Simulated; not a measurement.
# A two-dimensional sheet of WS₂ of the 1H type: a line through a two-coordinate scan, part 2 of 2

Aim: follow the energy of a two-dimensional sheet of WS₂ of the 1H type (3 atoms in the cell) along one coordinate, lattice constant a of the sheet (both vectors scaled alike), with the other held at thickness: height of S2 above S3, all heights scaled alike = 3.234 Å.

DFT PBE+D3(BJ), scalar-relativistic, plane waves, PAW.

## Step 7: Point (3.159 Å, 3.234 Å)

Input file input.yaml:

```yaml
crystal:
  lattice:
    - [3.159, 0.0, 0.0]
    - [-1.5795, 2.7357742506, 0.0]
    - [0.0, 0.0, 32.0]
  atoms:
    - { symbol: W, position: [0.0, 0.0, 0.5] }
    - { symbol: S, position: [0.3333333333, 0.6666666667, 0.55053125] }
    - { symbol: S, position: [0.3333333333, 0.6666666667, 0.44946875] }
  periodic: [true, true, false]
basis:
  ecutwfc: 420
kpoints:
  mp_grid: { grid: [12, 12, 1] }
hamiltonian:
  xc: pbe
  dispersion: d3bj
scf:
  occupations: { method: gaussian, width: 0.02 }
output:
  forces: true
  stress: true
  eigenvalues: true
```

The run is started by

```console
> dft run input.yaml --threads 1 --pin off --max-ram 3072MiB --backend cpu --events-out ev --progress --plain --runs-dir out
```

Standard output:

```text
[... 32 lines left out ...]
SCF 1 converged in 7 iterations: F = -12192.326513 eV  dr2 = 1.29e-8
SCF converged after 7 iterations
Free energy (F): -12192.326513 eV
Harris-Foulkes:  -12192.326513 eV  (|F-HF|=2.88e-8)
Internal energy: -12192.326513 eV  (E = F + TS)
E sigma→0 (E₀):  -12192.326513 eV
Fermi energy:    -4.711806 eV
--- Per-component energies (eV) ---
  E_band       = -619.995664
  E_kinetic    = 663.891223
  E_local      = -47823.488915  (includes V_loc(G=0)·N_el)
  E_nonlocal   = 57.175154
  E_hartree    = 23515.609340
  E_xc         = -461.276504
  E_vxc        = -413.846600  (∫ρ·V_xc dr)
  E_paw        = -9762.961267  (= ΣΔE_a)
  E_vpaw       = -134.931743  (= ΣTr[D̂ρ^β])
  E_aug_tail   = -0.000060  (compensation charges beyond the density's cutoff)
  E_ewald      = 21619.646146
  E_disp       = -0.921631  (pairwise vdW)
  E_smearing   = -0.000000  (= −TS)
  E_closure    = 0.000000  (closes the sum)
  Σ components = -12192.326513   (vs F -12192.326513, Δ=0.00e0)
--- Forces (eV/Å), atoms counted from 1 ---
  atom   1  W      0.00000000     0.00000000    -0.00000000
  atom   2  S      0.00000000    -0.00000000    -0.76946910
  atom   3  S     -0.00000000    -0.00000000     0.76946910
  max |Σ_I F_I| component: 2.22e-16 eV/Å
--- 2D stress c σ (N/m, compression-positive) ---
       -1.566786      -0.000000      -0.000000
       -0.000000      -1.566786       0.000000
        0.000000       0.000000       0.000000
  P = ½ c Tr σ = -1.5668 N/m
--- Band table (eV; the first three rows and the last of 19) ---
  k-point 0: bands = ["-79.6294", "-43.9067", "-43.7195", "-43.7195", "-20.3300", "-18.8515", "-12.0046", "-8.2306", "-8.2306", "-7.9500", "-7.0361", "-7.0361", "-5.9391", "-2.7307", "-2.7307", "-2.7093", "-2.7093"]
  k-point 1: bands = ["-79.6282", "-43.9024", "-43.7435", "-43.7251", "-20.2145", "-18.8035", "-11.8608", "-8.5423", "-8.2283", "-8.1176", "-7.2210", "-6.9802", "-5.9729", "-3.0128", "-2.8384", "-2.8066", "-2.5272"]
  k-point 2: bands = ["-79.6248", "-43.8907", "-43.8088", "-43.7404", "-19.8849", "-18.6668", "-11.4704", "-9.2703", "-8.8024", "-7.8089", "-7.6504", "-7.0967", "-6.1686", "-3.4608", "-3.0109", "-2.8428", "-2.0702"]
  k-point 18: bands = ["-79.6088", "-43.9790", "-43.9487", "-43.8346", "-17.8284", "-17.8046", "-11.3165", "-10.9521", "-10.0790", "-9.4712", "-8.9409", "-8.1622", "-5.6276", "-3.6082", "-2.5548", "-1.7541", "-0.1713"]
```

It took 8.7 s on 1 thread of Arm Neoverse V1, shared host; peak memory 0.42 GiB.

From the log: gap on the mesh 1.83 eV; ionisation potential 5.63 eV; electron affinity 3.80 eV.

## Step 8: Point (3.223 Å, 3.234 Å)

input.yaml, as its differences from that of step 7:

```diff
@@ -2,4 +2,4 @@
   lattice:
-    - [3.159, 0.0, 0.0]
-    - [-1.5795, 2.7357742506, 0.0]
+    - [3.223, 0.0, 0.0]
+    - [-1.6115, 2.7911998764, 0.0]
     - [0.0, 0.0, 32.0]
```

The run is started by

```console
> dft run input.yaml --threads 1 --pin off --max-ram 3072MiB --backend cpu --events-out ev --progress --plain --runs-dir out
```

Standard output:

```text
[... 32 lines left out ...]
SCF 1 converged in 7 iterations: F = -12192.246393 eV  dr2 = 7.81e-9
SCF converged after 7 iterations
Free energy (F): -12192.246393 eV
Harris-Foulkes:  -12192.246393 eV  (|F-HF|=2.60e-9)
Internal energy: -12192.246393 eV  (E = F + TS)
E sigma→0 (E₀):  -12192.246393 eV
Fermi energy:    -4.786233 eV
--- Per-component energies (eV) ---
  E_band       = -620.162957
  E_kinetic    = 660.478394
  E_local      = -46011.071947  (includes V_loc(G=0)·N_el)
  E_nonlocal   = 57.068323
  E_hartree    = 22610.121096
  E_xc         = -459.974405
  E_vxc        = -412.115790  (∫ρ·V_xc dr)
  E_paw        = -9762.778773  (= ΣΔE_a)
  E_vpaw       = -134.752677  (= ΣTr[D̂ρ^β])
  E_aug_tail   = -0.000053  (compensation charges beyond the density's cutoff)
  E_ewald      = 20714.794360
  E_disp       = -0.883389  (pairwise vdW)
  E_smearing   = -0.000000  (= −TS)
  E_closure    = -0.000000  (closes the sum)
  Σ components = -12192.246393   (vs F -12192.246393, Δ=0.00e0)
--- Forces (eV/Å), atoms counted from 1 ---
  atom   1  W      0.00000000     0.00000000     0.00000000
  atom   2  S      0.00000000     0.00000000    -1.13710155
  atom   3  S      0.00000000     0.00000000     1.13710155
  max |Σ_I F_I| component: 3.01e-17 eV/Å
--- 2D stress c σ (N/m, compression-positive) ---
       -5.544376       0.000000       0.000000
       -0.000000      -5.544376       0.000000
        0.000000       0.000000       0.000000
  P = ½ c Tr σ = -5.5444 N/m
--- Band table (eV; the first three rows and the last of 19) ---
  k-point 0: bands = ["-79.7845", "-44.0108", "-43.8835", "-43.8835", "-20.1195", "-18.7035", "-11.8059", "-8.2935", "-8.2935", "-7.8271", "-7.1704", "-7.1704", "-5.8304", "-2.9526", "-2.9526", "-2.9181", "-2.9181"]
  k-point 1: bands = ["-79.7836", "-44.0075", "-43.9026", "-43.8880", "-20.0136", "-18.6598", "-11.6724", "-8.5891", "-8.1908", "-8.1344", "-7.3403", "-7.0657", "-5.8807", "-3.1750", "-3.0526", "-3.0063", "-2.7620"]
  k-point 2: bands = ["-79.7811", "-43.9983", "-43.9546", "-43.9003", "-19.7119", "-18.5358", "-11.3086", "-9.2832", "-8.7102", "-7.9098", "-7.7377", "-7.1245", "-6.1112", "-3.5354", "-3.1953", "-3.0509", "-2.3271"]
  k-point 18: bands = ["-79.7692", "-44.0914", "-44.0667", "-43.9544", "-17.8693", "-17.7710", "-11.1177", "-10.8189", "-9.9573", "-9.4628", "-8.8612", "-8.0968", "-5.6820", "-3.8905", "-2.5707", "-1.9837", "-0.5954"]
```

It took 8.8 s on 1 thread of Arm Neoverse V1, shared host; peak memory 0.43 GiB.

This gives gap on the mesh 1.79 eV; ionisation potential 5.68 eV; electron affinity 3.89 eV.

## Step 9: The run at (3.286 Å, 3.234 Å)

input.yaml, as its differences from that of step 8:

```diff
@@ -2,4 +2,4 @@
   lattice:
-    - [3.223, 0.0, 0.0]
-    - [-1.6115, 2.7911998764, 0.0]
+    - [3.286, 0.0, 0.0]
+    - [-1.643, 2.8457594768, 0.0]
     - [0.0, 0.0, 32.0]
```

The run is started by

```console
> dft run input.yaml --threads 1 --pin off --max-ram 3072MiB --backend cpu --events-out ev --progress --plain --runs-dir out
```

Standard output:

```text
Warning: RAYON_NUM_THREADS=1 ignored (pool sized by the plan → 1); use --threads N
[... 9 set-up lines as earlier in the session ...]
Crystal: 3 atoms, lattice volume = 299.237 Å³
Basis set: ecut = 420 eV, 5951 PW (Γ), exchange–correlation on 48×48×432 points (8 copies of the dense FFT grid, shifted against one another)
Bands: 17, of which v1, the nominal top of the filled ones, is band 13 counted from 1 (12 counted from 0)
[... 1 set-up line as earlier in the session ...]
Space group: P-6m2 (ITA 187), of the structure as read, at distance tolerance 6.7e-5 Å
k-points: 19 of 144 (time reversal used)
[... 8 set-up lines as earlier in the session ...]
SCF iter   1: F=—  HF=-12192.077988 eV  |F-HF|=—  |Δ(HF+E_count)|=         —  Δρ=2.21e-3  dr2=1.03e-2  ethr=1.77e-3  ⟨swp⟩=15.3  Hψ=3271  notcnv=0
preconditioner: auto → Resta (q_TF=auto, 1.816 Å⁻¹)  ε∞=2.3  [insulator: Δε(μ)=1.578 eV  Ē_g=8.083 eV  σ=0.020 eV  W_gap=1.00  n_scr=18 (ndim 8)  ℏωp=9.1 eV  f_vac=0.776  D(μ)=0.00/eV (n_scr^D=0)  ε∞_Penn≈2.3  vacuum switching on, ρ_ref=4.7e-3 e/Å³]
SCF iter   2: F=—  HF=-12192.084655 eV  |F-HF|=—  |Δ(HF+E_count)|=   6.67e-3  Δρ=1.33e-3  dr2=6.52e-3  ethr=3.96e-5  ⟨swp⟩=4.2  Hψ=1006  notcnv=0
SCF iter   3: F=—  HF=-12192.085355 eV  |F-HF|=—  |Δ(HF+E_count)|=   7.00e-4  Δρ=8.34e-4  dr2=1.33e-3  ethr=2.51e-5  ⟨swp⟩=3.3  Hψ=631  notcnv=0
SCF iter   4: F=—  HF=-12192.086586 eV  |F-HF|=—  |Δ(HF+E_count)|=   1.23e-3  Δρ=3.06e-4  dr2=1.55e-4  ethr=5.12e-6  ⟨swp⟩=2.9  Hψ=609  notcnv=0
SCF iter   5: F=—  HF=-12192.086757 eV  |F-HF|=—  |Δ(HF+E_count)|=   1.71e-4  Δρ=5.67e-5  dr2=7.17e-6  ethr=5.95e-7  ⟨swp⟩=3.0  Hψ=684  notcnv=0
SCF iter   6: F=—  HF=-12192.086766 eV  |F-HF|=—  |Δ(HF+E_count)|=   8.79e-6  Δρ=7.64e-6  dr2=2.86e-7  ethr=2.76e-8  ⟨swp⟩=3.5  Hψ=709  notcnv=0
SCF iter   7: F=-12192.086766 eV  HF=-12192.086766 eV  |F-HF|=5.09e-10  |Δ(HF+E_count)|=   1.79e-8  Δρ=1.81e-6  dr2=1.97e-8  ethr=3.85e-10  ⟨swp⟩=12.2  Hψ=2257  notcnv=0
SCF 1 converged in 7 iterations: F = -12192.086766 eV  dr2 = 1.97e-8
SCF converged after 7 iterations
Free energy (F): -12192.086766 eV
Harris-Foulkes:  -12192.086766 eV  (|F-HF|=5.09e-10)
Internal energy: -12192.086766 eV  (E = F + TS)
E sigma→0 (E₀):  -12192.086766 eV
Fermi energy:    -4.942491 eV
--- Per-component energies (eV) ---
  E_band       = -620.332080
  E_kinetic    = 657.429047
  E_local      = -44330.985175  (includes V_loc(G=0)·N_el)
  E_nonlocal   = 57.011668
  E_hartree    = 21770.676294
  E_xc         = -458.768913
  E_vxc        = -410.511684  (∫ρ·V_xc dr)
  E_paw        = -9762.628153  (= ΣΔE_a)
  E_vpaw       = -134.606677  (= ΣTr[D̂ρ^β])
  E_aug_tail   = -0.000056  (compensation charges beyond the density's cutoff)
  E_ewald      = 19876.026312
  E_disp       = -0.847790  (pairwise vdW)
  E_smearing   = -0.000000  (= −TS)
  E_closure    = -0.000000  (closes the sum)
  Σ components = -12192.086766   (vs F -12192.086766, Δ=0.00e0)
--- Forces (eV/Å), atoms counted from 1 ---
  atom   1  W      0.00000000     0.00000000     0.00000000
  atom   2  S     -0.00000000    -0.00000000    -1.44585080
  atom   3  S      0.00000000    -0.00000000     1.44585080
  max |Σ_I F_I| component: 6.94e-18 eV/Å
--- 2D stress c σ (N/m, compression-positive) ---
       -8.740059      -0.000000       0.000000
        0.000000      -8.740059       0.000000
        0.000000       0.000000       0.000000
  P = ½ c Tr σ = -8.7401 N/m
--- Band table (eV; the first three rows and the last of 19) ---
  k-point 0: bands = ["-79.9302", "-44.1133", "-44.0346", "-44.0346", "-19.9283", "-18.5715", "-11.6217", "-8.3495", "-8.3495", "-7.7142", "-7.2862", "-7.2862", "-5.7461", "-3.1557", "-3.1557", "-3.1083", "-3.1083"]
  k-point 1: bands = ["-79.9296", "-44.1107", "-44.0499", "-44.0382", "-19.8313", "-18.5319", "-11.4976", "-8.6302", "-8.2558", "-8.0591", "-7.4427", "-7.1266", "-5.8111", "-3.3232", "-3.2488", "-3.1893", "-2.9769"]
  k-point 2: bands = ["-79.9277", "-44.1035", "-44.0915", "-44.0481", "-19.5551", "-18.4193", "-11.1578", "-9.2917", "-8.6318", "-7.9988", "-7.8114", "-7.1389", "-6.0689", "-3.6096", "-3.3662", "-3.2435", "-2.5632"]
  k-point 18: bands = ["-79.9189", "-44.2016", "-44.1815", "-44.0690", "-17.9015", "-17.7402", "-10.9346", "-10.6998", "-9.8450", "-9.4486", "-8.7896", "-8.0327", "-5.7408", "-4.1442", "-2.6032", "-2.2162", "-0.9909"]
```

Run time: 9.2 s. Hardware: 1 thread of Arm Neoverse V1, shared host; peak memory 0.43 GiB.

From the log: gap on the mesh 1.60 eV; ionisation potential 5.74 eV; electron affinity 4.14 eV.

## Step 10: Point (3.349 Å, 3.234 Å)

input.yaml, as its differences from that of step 9:

```diff
@@ -2,4 +2,4 @@
   lattice:
-    - [3.286, 0.0, 0.0]
-    - [-1.643, 2.8457594768, 0.0]
+    - [3.349, 0.0, 0.0]
+    - [-1.6745, 2.9003190773, 0.0]
     - [0.0, 0.0, 32.0]
```

The run is started by

```console
> dft run input.yaml --threads 1 --pin off --max-ram 3072MiB --backend cpu --events-out ev --progress --plain --runs-dir out
```

Standard output:

```text
Warning: RAYON_NUM_THREADS=1 ignored (pool sized by the plan → 1); use --threads N
[... 9 set-up lines as earlier in the session ...]
Crystal: 3 atoms, lattice volume = 310.821 Å³
Basis set: ecut = 420 eV, 6131 PW (Γ), exchange–correlation on 48×48×432 points (8 copies of the dense FFT grid, shifted against one another)
Bands: 17, of which v1, the nominal top of the filled ones, is band 13 counted from 1 (12 counted from 0)
[... 1 set-up line as earlier in the session ...]
Space group: P-6m2 (ITA 187), of the structure as read, at distance tolerance 6.8e-5 Å
k-points: 19 of 144 (time reversal used)
[... 8 set-up lines as earlier in the session ...]
SCF iter   1: F=—  HF=-12191.849943 eV  |F-HF|=—  |Δ(HF+E_count)|=         —  Δρ=2.16e-3  dr2=1.02e-2  ethr=1.77e-3  ⟨swp⟩=14.7  Hψ=3196  notcnv=0
preconditioner: auto → Resta (q_TF=auto, 1.804 Å⁻¹)  ε∞=2.3  [insulator: Δε(μ)=1.287 eV  Ē_g=7.845 eV  σ=0.020 eV  W_gap=1.00  n_scr=18 (ndim 8)  ℏωp=8.9 eV  f_vac=0.778  D(μ)=0.00/eV (n_scr^D=0)  ε∞_Penn≈2.3  vacuum switching on, ρ_ref=4.5e-3 e/Å³]
SCF iter   2: F=—  HF=-12191.856906 eV  |F-HF|=—  |Δ(HF+E_count)|=   6.96e-3  Δρ=1.32e-3  dr2=6.97e-3  ethr=3.92e-5  ⟨swp⟩=4.3  Hψ=1018  notcnv=0
SCF iter   3: F=—  HF=-12191.857458 eV  |F-HF|=—  |Δ(HF+E_count)|=   5.53e-4  Δρ=8.29e-4  dr2=1.41e-3  ethr=2.68e-5  ⟨swp⟩=3.1  Hψ=617  notcnv=0
SCF iter   4: F=—  HF=-12191.858716 eV  |F-HF|=—  |Δ(HF+E_count)|=   1.26e-3  Δρ=2.89e-4  dr2=1.37e-4  ethr=5.41e-6  ⟨swp⟩=2.9  Hψ=626  notcnv=0
SCF iter   5: F=—  HF=-12191.858892 eV  |F-HF|=—  |Δ(HF+E_count)|=   1.76e-4  Δρ=5.52e-5  dr2=7.89e-6  ethr=5.27e-7  ⟨swp⟩=3.1  Hψ=689  notcnv=0
SCF iter   6: F=—  HF=-12191.858886 eV  |F-HF|=—  |Δ(HF+E_count)|=   6.46e-6  Δρ=7.53e-6  dr2=4.26e-7  ethr=3.04e-8  ⟨swp⟩=3.1  Hψ=642  notcnv=0
SCF iter   7: F=-12191.858886 eV  HF=-12191.858886 eV  |F-HF|=6.49e-10  |Δ(HF+E_count)|=   1.87e-8  Δρ=1.90e-6  dr2=1.14e-8  ethr=3.85e-10  ⟨swp⟩=12.6  Hψ=2296  notcnv=0
SCF 1 converged in 7 iterations: F = -12191.858886 eV  dr2 = 1.14e-8
SCF converged after 7 iterations
Free energy (F): -12191.858886 eV
Harris-Foulkes:  -12191.858886 eV  (|F-HF|=6.49e-10)
Internal energy: -12191.858886 eV  (E = F + TS)
E sigma→0 (E₀):  -12191.858886 eV
Fermi energy:    -5.028609 eV
--- Per-component energies (eV) ---
  E_band       = -620.484124
  E_kinetic    = 654.660387
  E_local      = -42746.294726  (includes V_loc(G=0)·N_el)
  E_nonlocal   = 56.997852
  E_hartree    = 20978.825328
  E_xc         = -457.634217
  E_vxc        = -409.000103  (∫ρ·V_xc dr)
  E_paw        = -9762.503238  (= ΣΔE_a)
  E_vpaw       = -134.487499  (= ΣTr[D̂ρ^β])
  E_aug_tail   = -0.000055  (compensation charges beyond the density's cutoff)
  E_ewald      = 19084.903847
  E_disp       = -0.814064  (pairwise vdW)
  E_smearing   = -0.000000  (= −TS)
  E_closure    = -0.000000  (closes the sum)
  Σ components = -12191.858886   (vs F -12191.858886, Δ=0.00e0)
--- Forces (eV/Å), atoms counted from 1 ---
  atom   1  W      0.00000000     0.00000000     0.00000000
  atom   2  S     -0.00000000    -0.00000000    -1.70667517
  atom   3  S     -0.00000000    -0.00000000     1.70667517
  max |Σ_I F_I| component: 1.39e-17 eV/Å
--- 2D stress c σ (N/m, compression-positive) ---
      -11.330542       0.000000       0.000000
        0.000000     -11.330542       0.000000
        0.000000       0.000000       0.000000
  P = ½ c Tr σ = -11.3305 N/m
--- Band table (eV; the first three rows and the last of 19) ---
  k-point 0: bands = ["-80.0683", "-44.2142", "-44.1755", "-44.1755", "-19.7511", "-18.4515", "-11.4479", "-8.3991", "-8.3991", "-7.6083", "-7.3867", "-7.3867", "-5.6822", "-3.3445", "-3.3445", "-3.2848", "-3.2848"]
  k-point 1: bands = ["-80.0678", "-44.2121", "-44.1878", "-44.1785", "-19.6623", "-18.4155", "-11.3323", "-8.6655", "-8.3134", "-8.0017", "-7.5312", "-7.1636", "-5.7602", "-3.4617", "-3.4315", "-3.3598", "-3.1768"]
  k-point 2: bands = ["-80.0665", "-44.2211", "-44.2065", "-44.1864", "-19.4099", "-18.3136", "-11.0150", "-9.2953", "-8.5641", "-8.0776", "-7.8736", "-7.1415", "-6.0382", "-3.6854", "-3.5273", "-3.4243", "-2.7839"]
  k-point 18: bands = ["-80.0599", "-44.3097", "-44.2934", "-44.1794", "-17.9262", "-17.7109", "-10.7622", "-10.5908", "-9.7388", "-9.4289", "-8.7231", "-7.9687", "-5.8030", "-4.3748", "-2.6505", "-2.4508", "-1.3641"]
```

It took 8.9 s on 1 thread of Arm Neoverse V1, shared host; peak memory 0.44 GiB.

This gives gap on the mesh 1.31 eV; ionisation potential 5.68 eV; electron affinity 4.37 eV.

## Step 11: What came out

What follows sums up all 2 parts.

| lattice constant a of the sheet (both vectors scaled alike) (Å) | step | energy (meV/atom) | slope (meV/atom per Å) | band gap on the k-mesh (eV) |
| --- | --- | --- | --- | --- |
| 2.970 | 3 | 131 | −1701 | 1.72 |
| 3.033 | 5 | 47 | −979 | 1.76 |
| 3.096 | 6 | 5 | −357 | 1.80 |
| 3.159 | 7 | 0 | 178 | 1.83 |
| 3.223 | 8 | 27 | 644 | 1.79 |
| 3.286 | 9 | 80 | 1035 | 1.60 |
| 3.349 | 10 | 156 | 1367 | 1.31 |

Energies count from the lowest point of the line. Slopes come from the forces (and the stress, where the cell changes), not from differences of energies.

```csv
run,outcome
"step 4, run with mp_grid.grid [4, 4, 1], accuracy high, ecutwfc left out (against step 3)",-13.1 meV/atom; the gap on the mesh goes from 1.72 to 2.62 eV; the largest force goes from 0.69 to 0.51 eV/Å
```

What this shows: The lowest point of the line is at 3.159 Å. Energies and slopes round the minimum, fitted together, put the minimum at 3.1370 Å, with a curvature of about 8300 meV/atom per Å². The highest point computed, at 3.349 Å, lies 156 meV/atom above the lowest. This is one cut through a surface in two coordinates; the map's lowest point lies off it. Spin-orbit coupling is left out, which matters for the bands of W.

The gaps are Kohn-Sham values of a semilocal functional, not quasiparticle or optical gaps. Such gaps usually fall short of the measured ones.
